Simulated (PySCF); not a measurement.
# Er(CH3)3: forces at shaken geometries

Aim: move all atoms of relaxed Er(CH3)3 at random and read energies and forces. It is a constructed species; whether it can be made isn't addressed.

Computed with PySCF 2.14.0. Level: PBE, Er lcecp-1-SVP with ECP57, C def2-SVP, H def2-SVP; scalar-relativistic core potentials, no spin–orbit coupling.

2 further runs of the same task are left out: 2 for a known fault of the program.

## Step 1: The starting structure

13 atoms, charge 0, spin multiplicity 1.

Bond lengths: Er1–C2 2.343 Å, Er1–C6 2.343 Å, Er1–C10 2.343 Å, C2–H3 1.116 Å, C2–H4 1.115 Å, C2–H5 1.114 Å, C6–H7 1.116 Å, C6–H8 1.115 Å, C6–H9 1.114 Å, C10–H11 1.116 Å, C10–H12 1.115 Å, C10–H13 1.114 Å. Angles: C2–Er1–C6 106.2°, C2–Er1–C10 106.2°, C6–Er1–C10 106.2°, Er1–C2–H3 115.0°, Er1–C2–H4 110.0°, Er1–C2–H5 111.8°, H3–C2–H4 106.1°, H3–C2–H5 106.7°, H4–C2–H5 106.7°, Er1–C6–H7 115.0°, Er1–C6–H8 110.0°, Er1–C6–H9 111.8°, H7–C6–H8 106.1°, H7–C6–H9 106.7°, H8–C6–H9 106.7°, Er1–C10–H11 115.0°, Er1–C10–H12 110.0°, Er1–C10–H13 111.8° and more.

As a file:

```xyz
13
charge 0, multiplicity 1
Er    0.00000    0.00000   -0.87500
C     2.16314   -0.00133    0.02430
H     2.96638    0.33034   -0.67626
H     2.21290    0.68773    0.89948
H     2.45733   -1.01030    0.39461
C    -1.08042    1.87400    0.02430
H    -1.76927    2.40379   -0.67626
H    -1.70204    1.57256    0.89948
H    -0.35372    2.63326    0.39461
C    -1.08273   -1.87267    0.02430
H    -1.19710   -2.73413   -0.67626
H    -0.51086   -2.26029    0.89948
H    -2.10361   -1.62296    0.39461
```

Formal oxidation states: Er +3. Each metal's 11 4f electrons lie in its core potential, so multiplicities, spins and levels count the valence alone. An earlier session relaxed this geometry at PBE, Er lcecp-1-SVP with ECP57, C def2-SVP, H def2-SVP (singlet, point group C3).

Its energy there is -157.673440 Eh.

## Step 2: Atoms moved at random, σ = 0.03 Å

File run.py (the lines that set the calculation):

```python
mol = gto.M(atom='''
Er     0.04500    -0.03503    -0.88187
C      2.12095     0.01314     0.06106
H      2.90986     0.32029    -0.72815
H      2.23444     0.69406     0.92525
H      2.51949    -1.03598     0.40052
C     -1.05391     1.88842     0.05209
H     -1.75480     2.42093    -0.71005
H     -1.67665     1.59969     0.88969
H     -0.34922     2.61877     0.38403
C     -1.09464    -1.83507     0.06017
H     -1.27258    -2.74772    -0.69599
H     -0.51231    -2.28402     0.88137
H     -2.11562    -1.61746     0.41325''',
    basis={'Er': 'lcecp-1-SVP', 'C': 'def2-SVP', 'H': 'def2-SVP'},
    ecp={'Er': 'lcecp-1-SVP'},
    charge=0, spin=0)
mf = dft.RKS(mol, xc='PBE')
mf.grids.atom_grid = (50, 194)  # f atoms: unpruned, at least (60, 302)
mf = mf.density_fit()  # fitting sets: Er AutoAux, C def2-universal-JKFIT, H def2-universal-JKFIT
mf.conv_tol = 1e-08; mf.max_cycle = 55
mf.kernel(dm0)  # dm0: the density of the relaxed state
```

Launch:

```bash
$ OMP_NUM_THREADS=2 python run.py
```

Log:

```text
init E= -157.638591432445
  HOMO = -0.188275531401455  LUMO = -0.0948327795603614  gap/eV = 2.54271
cycle= 1 E= -157.661148063664  delta_E= -0.0226  |g|= 0.0584  |ddm|= 0.252
  HOMO = -0.181815344569328  LUMO = -0.0818615640529767  gap/eV = 2.71988
cycle= 2 E= -157.659748189977  delta_E= 0.0014  |g|= 0.0906  |ddm|= 0.218
  HOMO = -0.179025459539503  LUMO = -0.0829353135978863  gap/eV = 2.61475
cycle= 3 E= -157.662258375247  delta_E= -0.00251  |g|= 0.0219  |ddm|= 0.135
  HOMO = -0.180600288748408  LUMO = -0.083303802835399  gap/eV = 2.64757
cycle= 4 E= -157.662398495379  delta_E= -0.00014  |g|= 0.00241  |ddm|= 0.029
  HOMO = -0.180494362178039  LUMO = -0.0834065366576908  gap/eV = 2.64189
cycle= 5 E= -157.662400163539  delta_E= -1.67e-06  |g|= 0.000827  |ddm|= 0.0043
  HOMO = -0.180526072468275  LUMO = -0.0833821180749617  gap/eV = 2.64342
cycle= 6 E= -157.662400342598  delta_E= -1.79e-07  |g|= 0.000364  |ddm|= 0.00155
  HOMO = -0.180509062448326  LUMO = -0.0833933866927428  gap/eV = 2.64265
cycle= 7 E= -157.662400382181  delta_E= -3.96e-08  |g|= 4.86e-05  |ddm|= 0.00052
  HOMO = -0.180517592441134  LUMO = -0.0833967978865182  gap/eV = 2.64279
cycle= 8 E= -157.662400382842  delta_E= -6.61e-10  |g|= 1.39e-05  |ddm|= 9.17e-05
  HOMO = -0.180514448295554  LUMO = -0.0833930191539363  gap/eV = 2.64281
Extra cycle  E= -157.662400382794  delta_E= 4.77e-11  |g|= 1.77e-05  |ddm|= 6.88e-05
converged SCF energy = -157.662400382794
```

It took 6.9 s on 2 threads of Arm Neoverse V1, shared host.

Read off: E = -157.662400 Eh (+0.300 eV from the relaxed state), HOMO -4.91 eV, LUMO -2.27 eV, Mulliken charge on Er1 +0.84 e, largest force component 2.384 eV/Å. 

| atom | Fx | Fy | Fz (eV/Å) |
| --- | --- | --- | --- |
| Er1 | -0.784 | 0.484 | 0.047 |
| C2 | 1.746 | -1.410 | -0.391 |
| H3 | -0.692 | -0.060 | 0.718 |
| H4 | 0.071 | 0.156 | 0.139 |
| H5 | -0.618 | 1.277 | -0.289 |
| C6 | -0.975 | -0.608 | -2.384 |
| H7 | 0.747 | -0.584 | 0.830 |
| H8 | -0.579 | -0.271 | 0.786 |
| H9 | 1.039 | 1.108 | 0.526 |
| C10 | -0.203 | -1.611 | -1.740 |
| H11 | 0.403 | 1.433 | 1.071 |
| H12 | 0.106 | -0.112 | 0.390 |
| H13 | -0.263 | 0.198 | 0.297 |

## Step 3: Atoms moved at random, σ = 0.1 Å

File run.py (the lines that set the calculation):

```python
mol = gto.M(atom='''
Er     0.04197     0.10096    -0.77719
C      2.15243     0.09155     0.20175
H      2.92552     0.32048    -0.62912
H      2.16230     0.63841     0.84995
H      2.46680    -0.88862     0.23136
C     -1.10172     1.75637     0.07942
H     -1.80472     2.44916    -0.72006
H     -1.77390     1.46264     0.84193
H     -0.23714     2.48237     0.49947
C     -1.05567    -1.92856     0.01093
H     -1.27855    -2.60537    -0.73990
H     -0.44279    -2.10515     0.95536
H     -2.05452    -1.77423     0.24749''',
    basis={'Er': 'lcecp-1-SVP', 'C': 'def2-SVP', 'H': 'def2-SVP'},
    ecp={'Er': 'lcecp-1-SVP'},
    charge=0, spin=0)
mf = dft.RKS(mol, xc='PBE')
mf.grids.atom_grid = (50, 194)  # f atoms: unpruned, at least (60, 302)
mf = mf.density_fit()  # fitting sets: Er AutoAux, C def2-universal-JKFIT, H def2-universal-JKFIT
mf.conv_tol = 1e-08; mf.max_cycle = 55
mf.kernel(dm0)  # dm0: the density of the relaxed state
```

Launch:

```bash
$ OMP_NUM_THREADS=2 python run.py
```

Log:

```text
init E= -157.605882668719
  HOMO = -0.182851996071026  LUMO = -0.0993147714935603  gap/eV = 2.27316
cycle= 1 E= -157.539414154391  delta_E= 0.0665  |g|= 0.125  |ddm|= 0.617
  HOMO = -0.161114641480913  LUMO = -0.0737543463499026  gap/eV = 2.37719
cycle= 2 E= -157.535672652717  delta_E= 0.00374  |g|= 0.172  |ddm|= 0.461
  HOMO = -0.16534128242318  LUMO = -0.0800695564764986  gap/eV = 2.32036
cycle= 3 E= -157.544136372571  delta_E= -0.00846  |g|= 0.0509  |ddm|= 0.261
  HOMO = -0.167514623314652  LUMO = -0.0817799018530447  gap/eV = 2.33296
cycle= 4 E= -157.544865361925  delta_E= -0.000729  |g|= 0.00526  |ddm|= 0.0691
  HOMO = -0.167039502391953  LUMO = -0.0815190137162265  gap/eV = 2.32713
cycle= 5 E= -157.544873563739  delta_E= -8.2e-06  |g|= 0.00176  |ddm|= 0.0095
  HOMO = -0.167243397154921  LUMO = -0.0815241586916091  gap/eV = 2.33254
cycle= 6 E= -157.544874272518  delta_E= -7.09e-07  |g|= 0.000879  |ddm|= 0.00316
  HOMO = -0.167191645289789  LUMO = -0.0815660640234857  gap/eV = 2.32999
cycle= 7 E= -157.544874515665  delta_E= -2.43e-07  |g|= 0.00013  |ddm|= 0.00144
  HOMO = -0.167196195239304  LUMO = -0.0815567046893353  gap/eV = 2.33037
cycle= 8 E= -157.544874520403  delta_E= -4.74e-09  |g|= 5.92e-05  |ddm|= 0.000274
  HOMO = -0.167190128710459  LUMO = -0.0815593781941573  gap/eV = 2.33013
Extra cycle  E= -157.544874516471  delta_E= 3.93e-09  |g|= 0.000127  |ddm|= 0.000247
converged SCF energy = -157.544874516471
```

Wall time 6.9 s (2 threads of Arm Neoverse V1, shared host).

Result: E = -157.544875 Eh (+3.498 eV from the relaxed state), HOMO -4.55 eV, LUMO -2.22 eV, Mulliken charge on Er1 +0.76 e, largest force component 16.414 eV/Å. 

| atom | Fx | Fy | Fz (eV/Å) |
| --- | --- | --- | --- |
| Er1 | 0.127 | -1.874 | -1.032 |
| C2 | -0.424 | -9.052 | -16.414 |
| H3 | -0.816 | 0.817 | 0.700 |
| H4 | 0.985 | 11.481 | 14.563 |
| H5 | 0.524 | -3.152 | 1.477 |
| C6 | 0.312 | 4.311 | -2.205 |
| H7 | 1.787 | -1.560 | 1.897 |
| H8 | -1.149 | -0.336 | 1.655 |
| H9 | -1.702 | -1.060 | -0.518 |
| C10 | 2.849 | 2.897 | 1.366 |
| H11 | 0.784 | -2.840 | -1.957 |
| H12 | -0.534 | -0.784 | -1.014 |
| H13 | -2.742 | 1.152 | 1.483 |

## Step 4: Atoms moved at random, σ = 0.15 Å

File run.py (the lines that set the calculation):

```python
mol = gto.M(atom='''
Er     0.28459    -0.06991    -0.85539
C      2.15661     0.05078    -0.12791
H      3.04430     0.48409    -0.85767
H      2.12306     0.70906     1.04132
H      2.16936    -1.07414     0.41964
C     -1.10759     1.98783     0.05951
H     -1.89036     2.33042    -0.50324
H     -1.69335     1.59538     0.92117
H     -0.40438     2.49757     0.53934
C     -1.18171    -1.77301     0.04486
H     -1.04443    -2.84230    -0.67481
H     -0.48383    -2.12207     0.76969
H     -1.97227    -1.77369     0.27487''',
    basis={'Er': 'lcecp-1-SVP', 'C': 'def2-SVP', 'H': 'def2-SVP'},
    ecp={'Er': 'lcecp-1-SVP'},
    charge=0, spin=0)
mf = dft.RKS(mol, xc='PBE')
mf.grids.atom_grid = (50, 194)  # f atoms: unpruned, at least (60, 302)
mf = mf.density_fit()  # fitting sets: Er AutoAux, C def2-universal-JKFIT, H def2-universal-JKFIT
mf.conv_tol = 1e-08; mf.max_cycle = 55
mf.kernel(dm0)  # dm0: the density of the relaxed state
```

Launch:

```bash
$ OMP_NUM_THREADS=2 python run.py
```

Log:

```text
init E= -157.420208071356
  HOMO = -0.228534655869307  LUMO = -0.157831671486919  gap/eV = 1.92393
cycle= 1 E= -157.420437262335  delta_E= -0.000229  |g|= 0.308  |ddm|= 1.04
  HOMO = -0.121300235692098  LUMO = -0.0688881364715428  gap/eV = 1.42621
cycle= 2 E= -157.341813605059  delta_E= 0.0786  |g|= 0.587  |ddm|= 1.26
  HOMO = -0.152667820859428  LUMO = -0.0833973059707862  gap/eV = 1.88495
cycle= 3 E= -157.450143557602  delta_E= -0.108  |g|= 0.0863  |ddm|= 0.831
  HOMO = -0.163506131387642  LUMO = -0.0868388858902911  gap/eV = 2.08622
cycle= 4 E= -157.451979892578  delta_E= -0.00184  |g|= 0.0292  |ddm|= 0.142
  HOMO = -0.160239187109847  LUMO = -0.0875891618819757  gap/eV = 1.97691
cycle= 5 E= -157.452224356118  delta_E= -0.000244  |g|= 0.0131  |ddm|= 0.0656
  HOMO = -0.160643373033041  LUMO = -0.0870844913980466  gap/eV = 2.00164
cycle= 6 E= -157.452284499854  delta_E= -6.01e-05  |g|= 0.00285  |ddm|= 0.0234
  HOMO = -0.160848974671472  LUMO = -0.0872315742834289  gap/eV = 2.00323
cycle= 7 E= -157.452286842291  delta_E= -2.34e-06  |g|= 0.00118  |ddm|= 0.00565
  HOMO = -0.160892381910097  LUMO = -0.0872324745388635  gap/eV = 2.00439
cycle= 8 E= -157.452287268643  delta_E= -4.26e-07  |g|= 0.000352  |ddm|= 0.00196
  HOMO = -0.160873957577301  LUMO = -0.0872050063619803  gap/eV = 2.00463
cycle= 9 E= -157.452287310827  delta_E= -4.22e-08  |g|= 5.76e-05  |ddm|= 0.00069
  HOMO = -0.160875340972261  LUMO = -0.0872090178221523  gap/eV = 2.00456
cycle= 10 E= -157.452287312097  delta_E= -1.27e-09  |g|= 9.19e-06  |ddm|= 0.00012
  HOMO = -0.160873983611966  LUMO = -0.0872078413175146  gap/eV = 2.00456
Extra cycle  E= -157.452287312086  delta_E= 1.03e-11  |g|= 1.07e-05  |ddm|= 3.46e-05
converged SCF energy = -157.452287312086
```

Run time: 7.6 s. Hardware: 2 threads of Arm Neoverse V1, shared host.

Result: E = -157.452287 Eh (+6.018 eV from the relaxed state), HOMO -4.38 eV, LUMO -2.37 eV, Mulliken charge on Er1 +0.67 e, largest force component 22.138 eV/Å. 

| atom | Fx | Fy | Fz (eV/Å) |
| --- | --- | --- | --- |
| Er1 | -7.139 | 0.942 | -1.894 |
| C2 | 5.262 | 0.658 | 5.127 |
| H3 | -1.359 | -1.460 | 2.059 |
| H4 | 0.260 | -1.338 | -3.308 |
| H5 | 0.919 | 2.055 | -1.610 |
| C6 | -0.538 | -5.924 | -0.013 |
| H7 | -1.870 | 2.044 | -2.342 |
| H8 | 0.085 | -0.718 | 0.160 |
| H9 | 3.400 | 3.789 | 1.729 |
| C10 | 22.138 | -2.490 | -9.503 |
| H11 | -0.481 | 2.602 | 1.255 |
| H12 | 0.629 | -0.472 | 1.888 |
| H13 | -21.306 | 0.312 | 6.452 |

## Step 5: Results

| σ (Å) | energy rise (eV) | harmonic estimate −½ F·u (eV) | largest force component (eV/Å) |
| --- | --- | --- | --- |
| 0.03 | 0.300 | 0.293 | 2.38 |
| 0.1 | 3.498 | 4.002 | 16.41 |
| 0.15 | 6.018 | 6.456 | 22.14 |

Every displacement raises the energy. For a harmonic well the rise equals −½ F·u; the two differ by at most 14 % here (a move with σ = 0.1 Å), from anharmonicity, the grid and the small forces left at the relaxed point. The bases are small and lack diffuse functions. Spin–orbit coupling is left out.
